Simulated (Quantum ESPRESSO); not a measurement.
# ZrB in Quantum ESPRESSO: convergence with number of bands

Input of the first run (number of bands 9); the others differ in this setting and in those tied to it:

pw.in

```
&CONTROL
  calculation = 'scf'
  prefix = 'pwscf'
  outdir = './tmp'
  pseudo_dir = './pseudo'
  tprnfor = .true.
  tstress = .true.
  disk_io = 'nowf'
/
&SYSTEM
  ibrav = 0
  nat = 2
  ntyp = 2
  ecutwfc = 45
  ecutrho = 360
  nbnd = 9
  occupations = 'smearing'
  smearing = 'mv'
  degauss = 0.00999582
/
&ELECTRONS
  conv_thr = 4d-10
  electron_maxstep = 120
  mixing_beta = 0.5
/
ATOMIC_SPECIES
Zr    91.2240 zr_pbesol_v1.uspp.F.UPF
B     10.8100 b_pbesol_v1.4.uspp.F.UPF
CELL_PARAMETERS angstrom
   0.0000000000    2.3250000000    2.3250000000
   2.3250000000    0.0000000000    2.3250000000
   2.3250000000    2.3250000000    0.0000000000
ATOMIC_POSITIONS crystal
Zr     0.0000000000    0.0000000000    0.0000000000
B      0.5000000000    0.5000000000    0.5000000000
K_POINTS automatic
10 10 10 0 0 0
```

Potentials or basis: GBRV 1.5 PBEsol.

The run is started by

```sh
$ OMP_NUM_THREADS=1 pw.x -in pw.in > pw.out
```

Hardware: 1 thread of Arm Neoverse V1, on a shared host.

```csv
number of bands,"energy less the tightest run, at zero smearing (meV/atom)",SCF cycles,CPU time (s),peak memory (GiB)
9,0.00,10,10,0.11
10,0.00,9,9.8,0.11
11,0.00,9,10,0.11
13,0.00,9,11,0.11
17,0.00,8,12,0.11
25,0.00,8,17,0.12
```

Against the tightest run, the energy stays within 1 meV/atom from 9 on. The tightest run that finished is the yardstick and may itself not be fully converged.

Quantum ESPRESSO was version 7.5.
